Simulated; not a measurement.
# AlBF3: harmonic frequencies at the relaxed geometry, by script

At which frequencies does AlBF3 vibrate? A script is to give harmonic frequencies at the relaxed geometry; the system is AlBF3. SMILES: F[Al]B(F)F.

Computed with an electronic-structure code through its Python package. Level of theory: B3LYP/def2-SVP.

### 1 The system

Bond lengths: F1–Al2 1.801 Å, Al2–B3 2.065 Å, B3–F4 1.444 Å, B3–F5 1.444 Å. Angles: F1–Al2–B3 120.0°, Al2–B3–F4 120.0°, Al2–B3–F5 120.0°, F4–B3–F5 120.0°.

No structure file is read: the coordinates are typed or built in the script.

### 2 Script

Contents of albf3.py:

```python
"""Vibrations and zero-point energy of AlBF3."""

import itertools

import dft as az
from ase.data import atomic_numbers, covalent_radii
import numpy as np

geometry_ang = [
    ("F", (2.5014, 0.5669, 0.1715)),
    ("Al", (1.1957, -0.6734, 0.1774)),
    ("B", (-0.7734, -0.0986, -0.0608)),
    ("F", (-1.1022, 1.2973, -0.2318)),
    ("F", (-1.8215, -1.0922, -0.0563)),
]
molecule = az.Crystal.molecule()
for symbol, xyz in geometry_ang:
    molecule = molecule.atom(symbol, xyz)

model = (
    molecule.calculation()
    .basis(gaussian="def2-SVP")
    .functional("b3lyp")
    .spin("collinear", total=1)
    .scf(lower_state_search="light")
)
symbols = [site.symbol for site in molecule.cartesian_sites]
start = np.array([site.position_ang for site in molecule.cartesian_sites], dtype=float)
r = model.relax(force_tolerance=0.003).run(threads=1, backend="cpu").report
end = np.array(r["positions_ang"])

# pairs closer than 1.2 times the sum of covalent radii, before or after
radius = [covalent_radii[atomic_numbers[s]] for s in symbols]
span = lambda where, i, j: np.linalg.norm(where[i] - where[j])
bonded = [(i, j) for i, j in itertools.combinations(range(len(symbols)), 2) if min(span(start, i, j), span(end, i, j)) < 1.2 * (radius[i] + radius[j])]
print("pair        before    after (A)")
for i, j in bonded:
    print(f"{symbols[i]}{i}-{symbols[j]}{j}".ljust(10), f"{span(start, i, j):8.4f} {span(end, i, j):8.4f}")
for first, second in list(itertools.combinations(bonded, 2)):
    shared = set(first) & set(second)
    if shared and symbols[(j := shared.pop())] != "H":
        i, k = sorted((set(first) | set(second)) - {j})
        u, v = end[i] - end[j], end[k] - end[j]
        angle = np.degrees(np.arccos(np.clip(u @ v / np.linalg.norm(u) / np.linalg.norm(v), -1, 1)))
        print(f"final angle {symbols[i]}{i}-{symbols[j]}{j}-{symbols[k]}{k}: {angle:.2f} deg")

# frequencies need a stationary point, so they are taken at the relaxed geometry
minimum = az.Crystal.molecule()
for symbol, place in zip(symbols, end):
    minimum = minimum.atom(symbol, place.tolist())
vibrating = (
    minimum.calculation()
    .basis(gaussian="def2-SVP")
    .functional("b3lyp")
    .spin("collinear", total=1)
    .scf(lower_state_search="light")
    .phonons(temperatures=(100, 500, 100))
)
vib = vibrating.run(threads=1, backend="cpu").report["vibrations"]
sums = vib["harmonic_sums"]
modes = [m["omega_inv_cm"] for m in sums["modes_at_gamma"] if m["rigid_motion"] == "no"]
print("frequencies (1/cm):", " ".join(f"{w:.0f}" for w in modes))
print("imaginary modes:", sum(w < 0 for w in modes), " zero-point energy:", round(sums["zero_point_energy_ev"], 4), "eV")
print("T (K)   F_vib (eV)   S_vib (meV/K)   C_vib (meV/K)")
for row in zip(sums["temperatures_k"], sums["vibrational_free_energy_ev"], vib["entropy_ev_per_k"], vib["heat_capacity_ev_per_k"]):
    print(f"{row[0]:6.1f} {row[1]:11.4f} {1000 * row[2]:13.4f} {1000 * row[3]:15.4f}")
```

### 3 What the engine is handed

The package turns the script's settings into the engine's input (first run):

```yaml
crystal:
  periodic: [false, false, false]
  atoms:
    - { symbol: F, position_ang: [2.5014, 0.5669, 0.1715] }
    - { symbol: Al, position_ang: [1.1957, -0.6734, 0.1774] }
    - { symbol: B, position_ang: [-0.7734, -0.0986, -0.0608] }
    - { symbol: F, position_ang: [-1.1022, 1.2973, -0.2318] }
    - { symbol: F, position_ang: [-1.8215, -1.0922, -0.0563] }
basis:
  gaussian:
    orbitals: def2-SVP
hamiltonian:
  xc: b3lyp
magnetization:
  spin_polarized: true
  initial_magnetization: 1.0
scf:
  lower_state_search: light
relax:
  f_tol: 0.003
```

### 4 The run

Run with:

```console
> python albf3.py
```

What it wrote:

```text
pair        before    after (A)
F0-Al1       1.8009   1.6762
Al1-B2       2.0651   2.1844
B2-F3        1.4443   1.3239
B2-F4        1.4442   1.3239
final angle F0-Al1-B2: 118.14 deg
final angle Al1-B2-F3: 121.47 deg
final angle Al1-B2-F4: 121.52 deg
final angle F3-B2-F4: 116.49 deg
frequencies (1/cm): 45 123 166 303 477 575 838 1195 1363
imaginary modes: 0  zero-point energy: 0.3153 eV
T (K)   F_vib (eV)   S_vib (meV/K)   C_vib (meV/K)
 100.0      0.3063        0.2091          0.2319
 200.0      0.2747        0.4153          0.3701
 300.0      0.2244        0.5850          0.4684
 400.0      0.1585        0.7303          0.5417
 500.0      0.0790        0.8573          0.5960
```

Wall time 2.8 min (1 thread of Arm Neoverse V1, shared host); peak memory 0.23 GiB.

### 5 What changed from run to run

The engine's inputs for the other runs:

Run 2, against run 1:

```diff
@@ -4,5 +4,5 @@
-    - { symbol: F, position_ang: [2.5014, 0.5669, 0.1715] }
-    - { symbol: Al, position_ang: [1.1957, -0.6734, 0.1774] }
-    - { symbol: B, position_ang: [-0.7734, -0.0986, -0.0608] }
-    - { symbol: F, position_ang: [-1.1022, 1.2973, -0.2318] }
-    - { symbol: F, position_ang: [-1.8215, -1.0922, -0.0563] }
+    - { symbol: F, position_ang: [2.5124579088671113, 0.05514407042898352, -0.30139457207017584] }
+    - { symbol: Al, position_ang: [1.2296418840258783, -0.2307258429133672, 0.7389455680703207] }
+    - { symbol: B, position_ang: [-0.7984639081199344, 0.019988832916948793, -0.032871171310647616] }
+    - { symbol: F, position_ang: [-1.4597167037421634, 1.1569774865258038, 0.11767717193038213] }
+    - { symbol: F, position_ang: [-1.4839191810308936, -1.001384546958369, -0.5223569966198793] }
@@ -19,2 +19,5 @@
-relax:
-  f_tol: 0.003
+phonons:
+  temperatures:
+    t_min: 100.0
+    t_max: 500.0
+    t_step: 100.0
```

### 6 The runs side by side

From the records of these 2 runs:

```
run  kind of run  energy from run 2 (eV)  <S²>  SCF cycles in all  CPU time (s)
  1   relaxation                  0.0000  0.75                170            91
  2      phonons                  0.0000  0.75                197            76
```

### 7 Path of the relaxation of run 1

Step by step:

| step | energy from step 1 (eV) | largest force component (eV/Å) |
| --- | --- | --- |
| 1 | 0.0000 | 4.2030 |
| 2 | -0.6795 | 2.4756 |
| 3 | -0.8231 | 1.3579 |
| 4 | -0.8648 | 0.1888 |
| 5 | -0.8656 | 0.1623 |
| 6 | -0.8678 | 0.0462 |
| 7 | -0.8680 | 0.0115 |
| 8 | -0.8680 | 0.0014 |
| 9 | -0.8682 | 0.0186 |
| 10 | -0.8683 | 0.0320 |
| 11 | -0.8697 | 0.2052 |
| 12 | -0.8704 | 0.3236 |
| 13 | -0.8957 | 0.3059 |
| 14 | -0.9162 | 0.1650 |
| 15 | -0.9214 | 0.2631 |
| 16 | -0.9270 | 0.1038 |
| 17 | -0.9284 | 0.0135 |
| 18 | -0.9285 | 0.0119 |
| 19 | -0.9285 | 0.0060 |
| 20 | -0.9285 | 0.0019 |

Step 1 is the start.

Before: Bond lengths: F1–Al2 1.801 Å, Al2–B3 2.065 Å, B3–F4 1.444 Å, B3–F5 1.444 Å. Angles: F1–Al2–B3 120.0°, Al2–B3–F4 120.0°, Al2–B3–F5 120.0°, F4–B3–F5 120.0°.

After: Bond lengths: F1–Al2 1.676 Å, Al2–B3 2.184 Å, B3–F4 1.324 Å, B3–F5 1.324 Å. Angles: F1–Al2–B3 118.1°, Al2–B3–F4 121.5°, Al2–B3–F5 121.5°, F4–B3–F5 116.5°.

### 8 Vibrations

Frequencies (cm⁻¹; negative: imaginary): 45, 123, 166, 303, 477, 575, 838, 1195, 1363.

### 9 Summary of results

```
                             quantity        value
                        runs compared            2
     moves of the relaxation of run 1           19
               energy gained in run 1     0.929 eV
last largest force component of run 1  0.0019 eV/Å
                    highest frequency    1363 cm⁻¹
                      imaginary modes            0
                    zero-point energy     0.315 eV
```

Run 1: After 19 moves the largest shift is 0.716 Å, of atom 2 (Al). All frequencies are real, so the geometry is a minimum. The values are harmonic; measured fundamentals also hold anharmonic shifts, mostly downward for stretches. Caveats:
- The frequencies are harmonic and unscaled, in a modest basis.
- b3lyp holds the VWN-RPA fit, as in Gaussian; the form of ORCA and Turbomole is b3lyp5.
